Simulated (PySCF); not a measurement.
# CH₅B₂FOS: core binding energies at several levels of theory

How much do the core binding energies of CH₅B₂FOS (`BOBSCF`) depend on the level of theory, and what does each level cost?

Computed with PySCF 2.14.0, with density-fitted response routines of our own, on a single molecule in the gas phase. Atoms count from 0, in the outputs and in this text.

## Step 1: The starting structure

11 atoms, charge 0, multiplicity 1; geometry from: GFN2-xTB. The atoms were then displaced at random by about 0.01 Å, so the start is not that level's minimum.

Bonds of the start (Å): B0–O1 1.33, O1–B2 1.31, B2–S3 1.79, S3–C4 1.86, C4–F5 1.37, B0–H6 1.18, B0–H7 1.16, B2–H8 1.18, C4–H9 1.08, C4–H10 1.08.

## Step 2: Optimising the geometry at PBE0-D3(BJ)/def2-SVP

The job: settings as JSON, then the geometry in Å.

```
{"job": {"xc": "PBE0", "basis": "def2-SVP", "d3": "d3bj", "grid": 1, "shake": 0.01, "kind": "geom"}, "charge": 0, "multiplicity": 1}
B      2.881820     0.019280     0.585920
O      1.574040     0.225200     0.443120
B      0.281040     0.360250     0.289650
S     -0.687350    -1.086960    -0.142740
C     -2.390750    -0.357740    -0.054400
F     -2.670490     0.104600     1.207310
H      3.569200     0.157290    -0.359980
H      3.309930    -0.208860     1.640970
H     -0.243370     1.401100     0.451040
H     -3.111510    -1.135550    -0.279050
H     -2.474460     0.495550    -0.717660
```

Command:

```console
> OMP_NUM_THREADS=1 python probes_run.py task.json out
```

This one command runs all jobs of the session in turn.

The program printed:

```text
step   0  E = -663.39464908  max force = 0.023794
step   1  E = -663.39891257  max force = 0.005870
step   2  E = -663.39938568  max force = 0.002513
step   3  E = -663.39947917  max force = 0.002029
step   4  E = -663.39961548  max force = 0.001051
step   5  E = -663.39965407  max force = 0.000477
step   6  E = -663.39969126  max force = 0.000580
step   7  E = -663.39969987  max force = 0.000648
step   8  E = -663.39970391  max force = 0.000197
optimisation converged
```

Run time: 43 s. Hardware: 1 thread of Arm Neoverse V1, shared host; peak memory 0.45 GiB.

The steps of the relaxation:

```
step  energy from step 0 (eV)  largest force component (eV/Å)
   0                   0.0000                          1.2235
   1                  -0.1160                          0.3018
   2                  -0.1289                          0.1292
   3                  -0.1314                          0.1043
   4                  -0.1351                          0.0540
   5                  -0.1362                          0.0245
   6                  -0.1372                          0.0298
   7                  -0.1374                          0.0333
   8                  -0.1375                          0.0101
```

Distances of close pairs at the start and the end, largest changes first:

```
  bond  before (Å)  after (Å)  change (Å)
 B0–H7       1.161      1.210      +0.049
 S3–C4       1.855      1.815      -0.041
 B0–H6       1.177      1.210      +0.033
 B2–H8       1.177      1.208      +0.031
 O1–B2       1.309      1.335      +0.026
 C4–H9       1.084      1.101      +0.017
C4–H10       1.084      1.101      +0.017
 C4–F5       1.373      1.358      -0.015
```

The final coordinates are the input of the step that follows.

```
                         at the end point                value
  point group (found at 0.08 Å tolerance)                   C1
rotational constants (GHz, main isotopes)  8.556, 1.236, 1.144
                        dipole moment (D)                 1.51
```

## Step 3: Core-electron binding energies: SCAN, X2C

The job: settings as JSON, then the geometry in Å.

```
{"job": {"kind": "xps"}, "charge": 0, "multiplicity": 1}
B      2.916890     0.020510     0.384196
O      1.595283     0.202902     0.321952
B      0.269074     0.353061     0.276593
S     -0.774672    -1.102293     0.028331
C     -2.412518    -0.329876     0.143782
F     -2.746028    -0.024521     1.423824
H      3.557069     0.073683    -0.641319
H      3.423146    -0.189727     1.462824
H     -0.229608     1.447578     0.383506
H     -3.128296    -1.063579    -0.258703
H     -2.432209     0.586868    -0.464845
```

Method: delta-SCF UKS SCAN, pcX-2 on the ionised atom, pcseg-1 elsewhere, spin-free X2C.

The program printed:

```text
ground state, core basis on atom 0 (B), 144 functions
  cycle   1  E = -665.06601354  |g| = 6.72e-01
  cycle   2  E = -664.78996089  |g| = 1.38e+00
  cycle   3  E = -665.14230178  |g| = 1.68e-01
  cycle   4  E = -665.14784574  |g| = 6.96e-02
  cycle   5  E = -665.14875063  |g| = 1.46e-02
  cycle   6  E = -665.14879649  |g| = 5.23e-03
  cycle   7  E = -665.14880164  |g| = 1.74e-03
  cycle   8  E = -665.14880331  |g| = 7.37e-04
  cycle   9  E = -665.14880550  |g| = 1.55e-04
  E(ground) = -665.16915766 Eh
hole in B 1s of atom 0
  cycle   1  E = -657.49467495  |g| = 1.15e+00
  cycle   2  E = -655.69208307  |g| = 1.84e+00
  cycle   3  E = -657.65676168  |g| = 6.12e-01
  cycle   4  E = -657.85531700  |g| = 3.10e-01
  cycle   5  E = -657.86575915  |g| = 2.72e-01
  cycle   6  E = -657.89915650  |g| = 3.58e-02
  cycle   7  E = -657.90000651  |g| = 1.92e-02
  cycle   8  E = -657.90029826  |g| = 1.50e-02
  cycle   9  E = -657.90047354  |g| = 9.74e-03
  cycle  10  E = -657.90057386  |g| = 4.01e-03
  cycle  11  E = -657.90059962  |g| = 3.20e-03
  cycle  12  E = -657.90060859  |g| = 9.02e-04
  cycle  13  E = -657.90060944  |g| = 3.56e-04
  E(ion) = -657.92107572 Eh   <S^2> = 0.9107   hole on atom = 1.000   binding energy = 197.230 eV
ground state, core basis on atom 1 (O), 144 functions
  cycle   1  E = -665.18544184  |g| = 1.17e-01
  cycle   2  E = -665.18168506  |g| = 1.63e-01
  cycle   3  E = -665.18603562  |g| = 4.56e-02
  cycle   4  E = -665.18640474  |g| = 4.91e-03
  cycle   5  E = -665.18641097  |g| = 7.93e-04
  cycle   6  E = -665.18641198  |g| = 3.61e-04
  E(ground) = -665.20142932 Eh
hole in O 1s of atom 1
  cycle   1  E = -644.53192022  |g| = 2.23e+00
  cycle   2  E = -643.84100513  |g| = 2.27e+00
  cycle   3  E = -645.18259593  |g| = 5.57e-01
  cycle   4  E = -645.16544629  |g| = 5.33e-01
  cycle   5  E = -645.35743203  |g| = 7.48e-02
  cycle   6  E = -645.35968780  |g| = 4.55e-02
  cycle   7  E = -645.36057894  |g| = 9.78e-03
  cycle   8  E = -645.36062508  |g| = 3.06e-03
  cycle   9  E = -645.36062867  |g| = 1.45e-03
  cycle  10  E = -645.36062867  |g| = 4.26e-04
  E(ion) = -645.37663176 Eh   <S^2> = 0.7612   hole on atom = 1.000   binding energy = 539.460 eV
ground state, core basis on atom 2 (B), 144 functions
  cycle   1  E = -665.14835177  |g| = 1.30e-01
  cycle   2  E = -665.14078809  |g| = 2.34e-01
  cycle   3  E = -665.15103221  |g| = 1.74e-02
  cycle   4  E = -665.15104583  |g| = 1.45e-02
  cycle   5  E = -665.15111068  |g| = 1.21e-03
  cycle   6  E = -665.15111081  |g| = 5.21e-04
  cycle   7  E = -665.15111147  |g| = 1.72e-04
  E(ground) = -665.17124769 Eh
hole in B 1s of atom 2
  cycle   1  E = -657.47935084  |g| = 1.17e+00
  cycle   2  E = -655.63833147  |g| = 2.04e+00
  cycle   3  E = -657.78187435  |g| = 4.22e-01
  cycle   4  E = -657.88346632  |g| = 1.70e-01
  cycle   5  E = -657.89658805  |g| = 8.56e-02
  cycle   6  E = -657.89964011  |g| = 2.71e-02
  cycle   7  E = -657.89989195  |g| = 1.60e-02
  cycle   8  E = -657.90000494  |g| = 1.10e-02
  cycle   9  E = -657.90010588  |g| = 4.01e-03
  cycle  10  E = -657.90012206  |g| = 2.97e-03
  cycle  11  E = -657.90012797  |g| = 4.76e-04
  E(ion) = -657.92135227 Eh   <S^2> = 0.8187   hole on atom = 1.000   binding energy = 197.280 eV
ground state, core basis on atom 3 (S), 155 functions
  cycle   1  E = -665.30285146  |g| = 4.04e-01
  cycle   2  E = -665.30273289  |g| = 4.11e-02
  cycle   3  E = -665.30207124  |g| = 6.41e-02
  cycle   4  E = -665.30313106  |g| = 7.14e-03
  cycle   5  E = -665.30313173  |g| = 5.92e-03
  cycle   6  E = -665.30313790  |g| = 2.90e-04
  E(ground) = -665.30801349 Eh
hole in S 1s of atom 3
  cycle   1  E = -573.05536916  |g| = 5.08e+00
  cycle   2  E = -571.49938935  |g| = 2.55e+00
  cycle   3  E = -559.41476728  |g| = 3.47e+00
  cycle   4  E = -574.20141768  |g| = 4.03e-01
  cycle   5  E = -574.22240344  |g| = 3.37e-01
  cycle   6  E = -574.27129080  |g| = 9.86e-02
  cycle   7  E = -574.27401599  |g| = 4.08e-02
  cycle   8  E = -574.27464221  |g| = 1.16e-02
  cycle   9  E = -574.27471090  |g| = 2.80e-03
  cycle  10  E = -574.27471412  |g| = 1.53e-03
  cycle  11  E = -574.27471469  |g| = 4.81e-04
  E(ion) = -574.27103990 Eh   <S^2> = 0.7514   hole on atom = 1.000   binding energy = 2477.242 eV
hole in S 2p of atom 3
  cycle   1  E = -658.60734931  |g| = 1.52e+00
  cycle   2  E = -656.76627205  |g| = 1.78e+00
  cycle   3  E = -656.49379001  |g| = 1.46e+00
  cycle   4  E = -658.97990564  |g| = 3.75e-01
  cycle   5  E = -659.02843958  |g| = 2.54e-01
  cycle   6  E = -659.04890876  |g| = 7.93e-02
  cycle   7  E = -659.05138488  |g| = 3.10e-02
  cycle   8  E = -659.05178937  |g| = 1.16e-02
  cycle   9  E = -659.05185236  |g| = 3.27e-03
  cycle  10  E = -659.05185701  |g| = 1.89e-03
  cycle  11  E = -659.05185799  |g| = 5.33e-04
  cycle  12  E = -659.05185950  |g| = 2.58e-04
  E(ion) = -659.06310183 Eh   <S^2> = 0.7547   hole on atom = 1.001   binding energy = 169.933 eV
  2p3/2 = 169.388 eV   2p1/2 = 170.624 eV
ground state, core basis on atom 4 (C), 144 functions
  cycle   1  E = -665.15993182  |g| = 6.35e-02
  cycle   2  E = -665.15950882  |g| = 5.13e-02
  cycle   3  E = -665.15994551  |g| = 3.09e-02
  cycle   4  E = -665.16017052  |g| = 6.09e-03
  cycle   5  E = -665.16017670  |g| = 9.92e-04
  cycle   6  E = -665.16017623  |g| = 3.04e-04
  E(ground) = -665.17834532 Eh
hole in C 1s of atom 4
  cycle   1  E = -653.79336060  |g| = 1.50e+00
  cycle   2  E = -650.09302346  |g| = 2.73e+00
  cycle   3  E = -653.85706994  |g| = 1.01e+00
  cycle   4  E = -654.27343547  |g| = 4.79e-01
  cycle   5  E = -654.34700695  |g| = 1.67e-01
  cycle   6  E = -654.35635255  |g| = 4.65e-02
  cycle   7  E = -654.35723089  |g| = 2.61e-02
  cycle   8  E = -654.35748867  |g| = 8.17e-03
  cycle   9  E = -654.35752835  |g| = 2.60e-03
  cycle  10  E = -654.35753223  |g| = 1.87e-03
  cycle  11  E = -654.35753502  |g| = 6.64e-04
  cycle  12  E = -654.35753464  |g| = 2.07e-04
  E(ion) = -654.37746981 Eh   <S^2> = 0.7779   hole on atom = 1.000   binding energy = 293.907 eV
ground state, core basis on atom 5 (F), 144 functions
  cycle   1  E = -665.20156671  |g| = 1.17e-01
  cycle   2  E = -665.20115496  |g| = 6.35e-02
  cycle   3  E = -665.20112490  |g| = 6.58e-02
  cycle   4  E = -665.20176258  |g| = 2.80e-03
  cycle   5  E = -665.20176731  |g| = 6.36e-04
  cycle   6  E = -665.20176562  |g| = 1.88e-04
  E(ground) = -665.22209577 Eh
hole in F 1s of atom 5
  cycle   1  E = -638.84104998  |g| = 2.58e+00
  cycle   2  E = -637.15433342  |g| = 2.59e+00
  cycle   3  E = -636.53267600  |g| = 1.78e+00
  cycle   4  E = -639.62363453  |g| = 4.64e-01
  cycle   5  E = -639.69501702  |g| = 3.13e-01
  cycle   6  E = -639.72615580  |g| = 1.38e-01
  cycle   7  E = -639.73420762  |g| = 1.98e-02
  cycle   8  E = -639.73440241  |g| = 7.77e-03
  cycle   9  E = -639.73443694  |g| = 2.43e-03
  cycle  10  E = -639.73444086  |g| = 5.70e-04
  cycle  11  E = -639.73444062  |g| = 1.32e-04
  E(ion) = -639.76176814 Eh   <S^2> = 0.7577   hole on atom = 1.000   binding energy = 692.811 eV
```

Run time: 40 s. Hardware: 1 thread of Arm Neoverse V1, shared host; peak memory 0.48 GiB.

The holes in one table. −ε is the ground-state orbital energy:

```
     hole  stands for                environment  ΔSCF (eV; 2p as the shell's mean)  −ε (eV)   ⟨S²⟩
B1s on B0          B0     boron bonded to O, 2 H                  197.23 (doubtful)    181.4  0.911
O1s on O1          O1       oxygen bonded to 2 B                             539.46    518.0  0.761
B1s on B2          B2    boron bonded to O, S, H                             197.28    181.8  0.819
S1s on S3          S3      sulfur bonded to C, B                            2477.24   2415.2  0.751
S2p on S3          S3      sulfur bonded to C, B                             169.80    158.3  0.755
C1s on C4          C4  sp3 CH2 bonded to F and S                             293.91    277.0  0.778
F1s on F5          F5  fluorine on an sp3 carbon                             692.81    666.9  0.758
```

Doubtful: the ion did not converge, its hole moved, or its ⟨S²⟩ is well above 0.75.

With the spin-orbit splitting: S3 2p3/2 169.39, 2p1/2 170.62 eV. The table gives each 2p level as the mean over the whole 2p shell (two parts 2p3/2, one part 2p1/2), which differs a little from the single hole in the log.

## Step 4: Core holes by ΔSCF: B3LYP, X2C

Settings changed since step 3:

```diff
@@ -1,2 +1,2 @@
-{"job": {"kind": "xps"}, "charge": 0, "multiplicity": 1}
+{"job": {"kind": "xps", "xc": "B3LYP"}, "charge": 0, "multiplicity": 1}
 B      2.916890     0.020510     0.384196
```

Level: delta-SCF UKS B3LYP, pcX-2 on the ionised atom, pcseg-1 elsewhere, spin-free X2C.

The program printed:

```text
ground state, core basis on atom 0 (B), 144 functions
  cycle   1  E = -665.17577815  |g| = 7.01e-01
  cycle   2  E = -664.96047237  |g| = 1.28e+00
  cycle   3  E = -665.26341475  |g| = 1.15e-01
  cycle   4  E = -665.26568382  |g| = 5.85e-02
  cycle   5  E = -665.26632195  |g| = 9.23e-03
  cycle   6  E = -665.26633848  |g| = 3.45e-03
  cycle   7  E = -665.26633990  |g| = 6.21e-04
  cycle   8  E = -665.26634085  |g| = 1.46e-04
  E(ground) = -665.26684084 Eh
hole in B 1s of atom 0
  cycle   1  E = -657.59684081  |g| = 1.15e+00
  cycle   2  E = -655.98277990  |g| = 1.74e+00
  cycle   3  E = -657.76886282  |g| = 5.89e-01
  cycle   4  E = -657.97211377  |g| = 2.44e-01
  cycle   5  E = -657.98549272  |g| = 2.13e-01
  cycle   6  E = -658.00259729  |g| = 3.27e-02
  cycle   7  E = -658.00316046  |g| = 1.78e-02
  cycle   8  E = -658.00334497  |g| = 7.11e-03
  cycle   9  E = -658.00341990  |g| = 3.17e-03
  cycle  10  E = -658.00346047  |g| = 2.15e-03
  cycle  11  E = -658.00347486  |g| = 1.13e-03
  cycle  12  E = -658.00347836  |g| = 2.41e-04
  E(ion) = -658.00395399 Eh   <S^2> = 0.8000   hole on atom = 1.000   binding energy = 197.633 eV
ground state, core basis on atom 1 (O), 144 functions
  cycle   1  E = -665.29872587  |g| = 7.06e-02
  cycle   2  E = -665.29826848  |g| = 6.20e-02
  cycle   3  E = -665.29872385  |g| = 3.63e-02
  cycle   4  E = -665.29894524  |g| = 2.28e-03
  cycle   5  E = -665.29894650  |g| = 3.90e-04
  E(ground) = -665.29919978 Eh
hole in O 1s of atom 1
  cycle   1  E = -644.65904361  |g| = 2.24e+00
  cycle   2  E = -644.23523493  |g| = 2.17e+00
  cycle   3  E = -645.40303199  |g| = 4.00e-01
  cycle   4  E = -645.41418501  |g| = 3.25e-01
  cycle   5  E = -645.48379126  |g| = 3.83e-02
  cycle   6  E = -645.48442320  |g| = 1.56e-02
  cycle   7  E = -645.48450943  |g| = 3.77e-03
  cycle   8  E = -645.48451534  |g| = 1.05e-03
  cycle   9  E = -645.48451595  |g| = 3.92e-04
  E(ion) = -645.48469825 Eh   <S^2> = 0.7564   hole on atom = 1.000   binding energy = 539.180 eV
ground state, core basis on atom 2 (B), 144 functions
  cycle   1  E = -665.26685576  |g| = 7.70e-02
  cycle   2  E = -665.26503280  |g| = 1.23e-01
  cycle   3  E = -665.26772472  |g| = 1.01e-02
  cycle   4  E = -665.26773616  |g| = 6.43e-03
  cycle   5  E = -665.26774971  |g| = 4.66e-04
  E(ground) = -665.26810061 Eh
hole in B 1s of atom 2
  cycle   1  E = -657.57990756  |g| = 1.17e+00
  cycle   2  E = -656.29129983  |g| = 1.85e+00
  cycle   3  E = -657.91829295  |g| = 3.76e-01
  cycle   4  E = -657.98831888  |g| = 1.76e-01
  cycle   5  E = -657.99676001  |g| = 1.32e-01
  cycle   6  E = -658.00521502  |g| = 1.36e-02
  cycle   7  E = -658.00532211  |g| = 7.19e-03
  cycle   8  E = -658.00536253  |g| = 2.36e-03
  cycle   9  E = -658.00537400  |g| = 1.41e-03
  cycle  10  E = -658.00537861  |g| = 8.98e-04
  cycle  11  E = -658.00538054  |g| = 2.12e-04
  E(ion) = -658.00565021 Eh   <S^2> = 0.7728   hole on atom = 1.000   binding energy = 197.621 eV
ground state, core basis on atom 3 (S), 155 functions
  cycle   1  E = -665.40579686  |g| = 2.23e-01
  cycle   2  E = -665.40585633  |g| = 4.21e-02
  cycle   3  E = -665.40574879  |g| = 4.11e-02
  cycle   4  E = -665.40603135  |g| = 1.29e-02
  cycle   5  E = -665.40606079  |g| = 1.76e-03
  cycle   6  E = -665.40606203  |g| = 2.50e-04
  E(ground) = -665.40656587 Eh
hole in S 1s of atom 3
  cycle   1  E = -573.24031533  |g| = 5.14e+00
  cycle   2  E = -573.50572422  |g| = 2.23e+00
  cycle   3  E = -574.00069287  |g| = 9.90e-01
  cycle   4  E = -574.38997845  |g| = 3.79e-01
  cycle   5  E = -574.43724593  |g| = 1.58e-01
  cycle   6  E = -574.44603595  |g| = 3.66e-02
  cycle   7  E = -574.44653690  |g| = 1.43e-02
  cycle   8  E = -574.44661539  |g| = 3.68e-03
  cycle   9  E = -574.44661940  |g| = 4.87e-04
  E(ion) = -574.44715579 Eh   <S^2> = 0.7515   hole on atom = 1.000   binding energy = 2475.132 eV
hole in S 2p of atom 3
  cycle   1  E = -658.73933764  |g| = 1.52e+00
  cycle   2  E = -658.64122550  |g| = 1.29e+00
  cycle   3  E = -659.11815004  |g| = 3.52e-01
  cycle   4  E = -659.16230903  |g| = 1.55e-01
  cycle   5  E = -659.16935260  |g| = 5.12e-02
  cycle   6  E = -659.17041982  |g| = 1.64e-02
  cycle   7  E = -659.17052570  |g| = 2.58e-03
  cycle   8  E = -659.17052885  |g| = 1.19e-03
  cycle   9  E = -659.17052929  |g| = 3.19e-04
  E(ion) = -659.17105240 Eh   <S^2> = 0.7531   hole on atom = 1.001   binding energy = 169.677 eV
  2p3/2 = 169.177 eV   2p1/2 = 170.401 eV
ground state, core basis on atom 4 (C), 144 functions
  cycle   1  E = -665.27452618  |g| = 4.71e-02
  cycle   2  E = -665.27438994  |g| = 3.75e-02
  cycle   3  E = -665.27459605  |g| = 1.84e-02
  cycle   4  E = -665.27465757  |g| = 2.31e-03
  cycle   5  E = -665.27465788  |g| = 6.78e-04
  cycle   6  E = -665.27465827  |g| = 1.28e-04
  E(ground) = -665.27478135 Eh
hole in C 1s of atom 4
  cycle   1  E = -653.91530919  |g| = 1.51e+00
  cycle   2  E = -650.53215934  |g| = 2.66e+00
  cycle   3  E = -654.16484859  |g| = 8.01e-01
  cycle   4  E = -654.41285958  |g| = 4.07e-01
  cycle   5  E = -654.46910179  |g| = 1.06e-01
  cycle   6  E = -654.47316934  |g| = 2.16e-02
  cycle   7  E = -654.47339733  |g| = 7.84e-03
  cycle   8  E = -654.47342195  |g| = 4.21e-03
  cycle   9  E = -654.47343002  |g| = 1.23e-03
  cycle  10  E = -654.47343088  |g| = 6.37e-04
  cycle  11  E = -654.47343091  |g| = 1.84e-04
  E(ion) = -654.47360767 Eh   <S^2> = 0.7633   hole on atom = 1.000   binding energy = 293.915 eV
ground state, core basis on atom 5 (F), 144 functions
  cycle   1  E = -665.32196355  |g| = 8.32e-02
  cycle   2  E = -665.32174780  |g| = 5.14e-02
  cycle   3  E = -665.32191098  |g| = 3.90e-02
  cycle   4  E = -665.32212296  |g| = 1.07e-03
  cycle   5  E = -665.32212464  |g| = 7.03e-04
  cycle   6  E = -665.32212475  |g| = 7.51e-05
  E(ground) = -665.32252203 Eh
hole in F 1s of atom 5
  cycle   1  E = -638.97222850  |g| = 2.60e+00
  cycle   2  E = -638.01344822  |g| = 2.49e+00
  cycle   3  E = -639.51074114  |g| = 8.05e-01
  cycle   4  E = -639.78501000  |g| = 4.38e-01
  cycle   5  E = -639.87001760  |g| = 1.05e-01
  cycle   6  E = -639.87298337  |g| = 6.06e-02
  cycle   7  E = -639.87433796  |g| = 1.18e-02
  cycle   8  E = -639.87441662  |g| = 2.32e-03
  cycle   9  E = -639.87441973  |g| = 5.61e-04
  cycle  10  E = -639.87442023  |g| = 2.10e-04
  E(ion) = -639.87458359 Eh   <S^2> = 0.7552   hole on atom = 1.000   binding energy = 692.474 eV
```

Run time: 53 s. Hardware: 1 thread of Arm Neoverse V1, shared host; peak memory 0.62 GiB.

Binding energies by hole, beside the orbital energy of the ground state; the difference holds orbital relaxation and, for a density functional, its self-interaction error:

```
     hole  stands for                environment  ΔSCF (eV; 2p as the shell's mean)  −ε (eV)   ⟨S²⟩
B1s on B0          B0     boron bonded to O, 2 H                             197.63    185.0  0.800
O1s on O1          O1       oxygen bonded to 2 B                             539.18    522.2  0.756
B1s on B2          B2    boron bonded to O, S, H                             197.62    185.5  0.773
S1s on S3          S3      sulfur bonded to C, B                            2475.13   2425.4  0.752
S2p on S3          S3      sulfur bonded to C, B                             169.58    160.6  0.753
C1s on C4          C4  sp3 CH2 bonded to F and S                             293.91    280.2  0.763
F1s on F5          F5  fluorine on an sp3 carbon                             692.47    672.3  0.755
```

With the spin-orbit splitting: S3 2p3/2 169.18, 2p1/2 170.40 eV. The table gives each 2p level as the mean over the whole 2p shell (two parts 2p3/2, one part 2p1/2), which differs a little from the single hole in the log.

(Part 1 of 4 ends here.)
